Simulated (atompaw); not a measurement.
# Cl: generating and testing a PAW (atompaw) potential

Aim: build the potential from the settings below, then test how well it stands in for the atom: scattering, ghost states and the plane-wave cutoff that it needs.

Program: atompaw 4.2.0.5. Reference atom: LDA (PW92), scalar-relativistic, spherical and spin-unpolarised. All values are calculated.

## 1. The design

The settings as typed:

* element: chlorine (Cl, Z = 17)
* type: PAW
* frozen core: [Ne]
* valence charge: 7
* reference configuration: 3s1.5 3p5.5
* partial waves: 3s (bound): rc 1.25 bohr; 3s channel at 2.4 Ry: rc 1.25 bohr; 3p (bound): rc 1.25 bohr; 3p channel at -0.15 Ry: rc 1.25 bohr; 3d channel at 0.15 Ry: rc 1.25 bohr
* local potential: troulliermartins scheme with l = 3 at -0.5 Ry, radius 0.85 bohr
* core correction: smooth core density matched at 1.00 bohr
* augmentation charge: besselshape compensation charge, radius 1.25 bohr; PAW radius 1.25 bohr; waves and projectors: custom polynom gramschmidtortho

An earlier all-electron run gives the scale for the radii.

All-electron outer shells of the reference configuration (LDA (PW92), scalar-relativistic, ld1.x):

| shell | level (eV) | outermost node (bohr) | outermost maximum (bohr) |
| --- | --- | --- | --- |
| 2s | -252.39 | 0.12 | 0.36 |
| 2p | -192.28 | – | 0.30 |
| 3s | -21.02 | 0.56 | 1.27 |
| 3p | -8.97 | 0.53 | 1.43 |

## 2. The generation run

Input file Cl.input:

```
Cl 17
LDA-PW scalarrelativistic loggrid 1500 logderivrange -4 5 226
3 3 0 0 0 0
3 0 1.5
3 1 5.5
0 0 0
c
c
v
c
v
2
1.25 1.25 0.85 1.00
y
2.4
n
y
-0.15
n
y
0.15
n
custom polynom gramschmidtortho besselshape
3 -0.5 troulliermartins
1.25
1.25
1.25
1.25
1.25
PWSCFOUT
UPFDX 0.0125d0 UPFXMIN -7.d0 UPFZMESH 17.d0
END
```

Started as:

```sh
atompaw < Cl.input > Cl.log
```

Output in the file Cl (summary file):

```text
 Completed calculations for Cl (AE)

 Exchange-correlation type: LDA, Perdew-Wang correlation

 Radial integration grid is logarithmic 
 r0 =   4.7245608E-04 h =   8.0317534E-03   n =      1500 rmax =   8.0000000E+01

 Scalar relativistic calculation

 AEatom converged in  31 iterations
   nz     =  17.00
   delta  =       1.912811233940E-16

 All Electron Orbital energies:         
  n  l      occupancy      energy
  1  0      2.0000000E+00 -2.0157671E+02
  2  0      2.0000000E+00 -1.8550005E+01
  3  0      1.5000000E+00 -1.5452153E+00
  2  1      6.0000000E+00 -1.4132080E+01
  3  1      5.5000000E+00 -6.5946448E-01

 Total energy
   Total                    :     -919.79252667937988

 ---
 Completed calculations for Cl (SC)

 Exchange-correlation type: LDA, Perdew-Wang correlation

 Radial integration grid is logarithmic 
 r0 =   4.7245608E-04 h =   8.0317534E-03   n =      1500 rmax =   8.0000000E+01

 Scalar relativistic calculation

 SCatom converged in   2 iterations
   nz     =  17.00
   delta  =       3.454117411114E-17

 Valence Electron Orbital energies:         
  n  l      occupancy      energy
   3  0      1.5000000E+00 -1.5452153E+00
   3  1      5.5000000E+00 -6.5946448E-01

 Total energy
   Total                    :     -919.79252667279104
   Valence                  :      -76.03467846662389

 PAW parameters: 
       lmax =            2
         rc =    1.2576444026125246     
        irc =          983
   rc_shape =    1.2576444026125246     
    rc_vloc =   0.85516535052431086     
    rc_core =    1.0042656855377681     
   Vloc: Norm-conserving Troullier-Martins with l= 3;e=  -5.0000E-01
   Projector type: polynomial pseudization + Gram-Schmidt ortho.
   Bessel compensation charge shape zeroed at rc

 Number of basis functions     5
 No.   n  nodes  l      Energy         Cp coeff         Occ
  1    3    2    0   -0.1545215E+01  0.1000000E+01  0.1500000E+01
  2  999    3    0    0.2400000E+01  0.1894341E-01  0.0000000E+00
  3    3    1    1   -0.6594645E+00  0.1000000E+01  0.5500000E+01
  4  999    2    1   -0.1500000E+00  0.2554995E-03  0.0000000E+00
  5  999    0    2    0.1500000E+00  0.1000000E+01  0.0000000E+00

 Eigenvalues of overlap operator (in the basis of projectors):
    1        1.64026864E+00
    2        3.20726692E+00
    3        5.33543178E+00
    4        2.97569565E+01
    5        1.75388956E+03

 Orbital leakage outside PAW augmentation regions
   orb  is_core?  %out_of_sphere
   1 0    T           0.00
   2 0    T           0.16
   3 0    F          64.97
   2 1    T           0.21
   3 1    F          75.70

 Summary of PAW energies
   Total valence energy     :    -76.03469089753257
   Smooth energy            :     40.06470835362239
   One center               :   -116.09939925115496
   Smooth kinetic           :     11.22692623152034
   Vloc energy              :     -1.03142934551707
   Smooth exch-corr         :     -7.24417697960479
   One-center xc            :    -46.13409396409821
```

Wall time 2.1 s (1 thread of AMD EPYC 7R43, shared host).

All-electron and pseudo partial waves u(r) = r·R(r), from the program's wave files:

| r (bohr) | 3p AE | 3p PS | 3s AE | 3s PS |
| --- | --- | --- | --- | --- |
| 0.048 | -0.0697 | 0.0019 | 0.2396 | 0.0073 |
| 0.096 | -0.1880 | 0.0076 | 0.1089 | 0.0157 |
| 0.144 | -0.2877 | 0.0171 | -0.1017 | 0.0263 |
| 0.192 | -0.3479 | 0.0305 | -0.2811 | 0.0400 |
| 0.240 | -0.3673 | 0.0476 | -0.3949 | 0.0578 |
| 0.288 | -0.3517 | 0.0686 | -0.4409 | 0.0802 |
| 0.337 | -0.3077 | 0.0939 | -0.4288 | 0.1084 |
| 0.385 | -0.2450 | 0.1224 | -0.3730 | 0.1415 |
| 0.433 | -0.1695 | 0.1544 | -0.2868 | 0.1800 |
| 0.481 | -0.0865 | 0.1897 | -0.1815 | 0.2236 |
| 0.529 | -0.0003 | 0.2279 | -0.0662 | 0.2721 |
| 0.577 | 0.0859 | 0.2688 | 0.0524 | 0.3245 |
| 0.625 | 0.1699 | 0.3117 | 0.1690 | 0.3801 |
| 0.673 | 0.2499 | 0.3561 | 0.2801 | 0.4377 |
| 0.721 | 0.3249 | 0.4014 | 0.3832 | 0.4961 |
| 0.769 | 0.3940 | 0.4468 | 0.4769 | 0.5542 |
| 0.817 | 0.4570 | 0.4915 | 0.5604 | 0.6105 |
| 0.865 | 0.5135 | 0.5348 | 0.6333 | 0.6638 |
| 0.913 | 0.5637 | 0.5758 | 0.6958 | 0.7130 |
| 0.962 | 0.6086 | 0.6147 | 0.7492 | 0.7578 |
| 1.010 | 0.6465 | 0.6492 | 0.7919 | 0.7957 |
| 1.058 | 0.6787 | 0.6797 | 0.8256 | 0.8270 |
| 1.106 | 0.7056 | 0.7059 | 0.8513 | 0.8516 |
| 1.154 | 0.7275 | 0.7276 | 0.8693 | 0.8694 |
| 1.202 | 0.7449 | 0.7449 | 0.8807 | 0.8807 |
| 1.250 | 0.7581 | 0.7581 | 0.8862 | 0.8862 |

## 3. Logarithmic derivatives

Taken from the files of the generation run. The phase is arctan(r·u′/u) with u = r·R, unwrapped, with energies in Ry. A pole is an energy at which the radial function vanishes at the test radius. The pseudo phase is shifted by a multiple of π to meet the all-electron one at the reference energy. Levels narrower than the energy grid can be missing from the poles. The last column is the largest difference on the grid between −1 and +1 Ry.

```tsv
channel	radius (bohr)	reference (Ry)	poles AE	poles PS	window around the reference with phases within 0.05 rad (Ry)	largest difference near zero (rad)
s	1.26	-1.55	none	none	the whole range	0.000
p	1.26	-0.66	none	none	the whole range	0.000
d	1.26	0.15	none	1.96	below 1.8	0.002
```

Phases (rad) along the scan:

| E (Ry) | d AE | d PS | p AE | p PS |
| --- | --- | --- | --- | --- |
| -4.00 | 1.183 | 1.188 | 1.064 | 1.068 |
| -3.52 | 1.161 | 1.166 | 1.020 | 1.022 |
| -3.04 | 1.135 | 1.140 | 0.965 | 0.966 |
| -2.56 | 1.104 | 1.108 | 0.896 | 0.897 |
| -2.08 | 1.067 | 1.071 | 0.808 | 0.808 |
| -1.60 | 1.021 | 1.024 | 0.693 | 0.693 |
| -1.12 | 0.963 | 0.965 | 0.541 | 0.541 |
| -0.64 | 0.889 | 0.890 | 0.341 | 0.341 |
| -0.16 | 0.790 | 0.790 | 0.090 | 0.090 |
| 0.32 | 0.654 | 0.654 | -0.194 | -0.194 |
| 0.80 | 0.466 | 0.468 | -0.470 | -0.470 |
| 1.28 | 0.209 | 0.212 | -0.705 | -0.705 |
| 1.76 | -0.111 | -0.152 | -0.888 | -0.888 |
| 2.24 | -0.445 | -3.458 | -1.027 | -1.026 |
| 2.72 | -0.730 | -3.775 | -1.132 | -1.131 |
| 3.20 | -0.944 | -3.996 | -1.214 | -1.212 |
| 3.68 | -1.098 | -4.156 | -1.278 | -1.276 |
| 4.16 | -1.211 | -4.273 | -1.330 | -1.328 |
| 4.64 | -1.296 | -4.360 | -1.373 | -1.370 |

## 4. Plane-wave convergence, by spherical Bessel functions

This step uses the generator's waves and projectors in a separate script. Basis: spherical Bessel functions vanishing at 20 bohr, q² up to the cutoff; potential fixed at the reference.

All-electron valence levels (Ry): 3s -1.5452, 3p -0.6595. The lowest levels of each channel (Ry) by cutoff; the last column sums, over occupied levels, occupation times the distance from the level at 400 Ry. A positive value at high cutoff is not a bound level.

```csv
cutoff (Ry),s #1,s #2,p #1,p #2,d #1,f #1,Σ f·Δε (mRy)
8,-1.5630,-0.0243,-0.5987,0.0372,0.0755,0.1192,360.9
12,-1.5667,-0.0244,-0.6496,0.0361,0.0754,0.1192,86.5
18,-1.5702,-0.0245,-0.6578,0.0359,0.0753,0.1192,46.5
21,-1.5704,-0.0245,-0.6579,0.0359,0.0752,0.1192,46.6
30,-4.3076,-1.5288,-0.6585,0.0359,0.0752,0.1192,30.0
35,-11.4375,-1.5440,-0.6589,0.0359,0.0752,0.1192,5.0
40,-16.8433,-1.5446,-0.6591,0.0359,0.0752,0.1192,3.1
50,-21.8433,-1.5447,-0.6593,0.0359,0.0752,0.1192,1.5
55,-22.8905,-1.5448,-0.7190,-0.6578,0.0752,0.1192,9.8
70,-24.4068,-1.5452,-3.5321,-0.6594,0.0752,0.1192,0.6
90,-24.8459,-1.5452,-4.7568,-0.6594,0.0752,0.1192,0.1
400,-24.9263,-1.5452,-5.1602,-0.6595,0.0752,0.1192,0.0
```

The sum stays within 10 mRy from 35 Ry and within 1 mRy from 70 Ry. The sum leaves out empty levels, which can need more. Ghost test: ghost states, bound below the all-electron valence or empty levels of the same l: s at -339.1 eV, p at -70.2 eV.

## 5. Outcome

| quantity | value |
| --- | --- |
| cutoffs for 10 and 1 mRy, occupied levels | 35 Ry and 70 Ry |
| bound ghosts | s at -339.14 eV, p at -70.21 eV |
| largest phase difference near zero energy, channels read | 0.002 rad |
| lowest eigenvalue of the overlap (Bessel basis) | 0.192 (s) |
| share of valence orbitals outside the PAW sphere | 3s 65 %, 3p 76 % |
| UPF file | written |

In words: A bound ghost (s, p) makes it unfit for use: electrons can fall into a state that the atom doesn't have. It counts as soft on the atom at that tolerance, with 35 Ry needed at the looser tolerance. The slowest occupied level is 3p: taken alone it needs 60 Ry to come within 1 mRy, against 40 Ry for 3s. Near zero energy the phases of the channels with partial waves agree within 0.002 rad. The pseudo curves have a pole with no partner nearby in the atom's: d at 1.96 Ry. At positive energy that is a spurious or a displaced resonance. These are tests on the free atom; a crystal test is still owed.
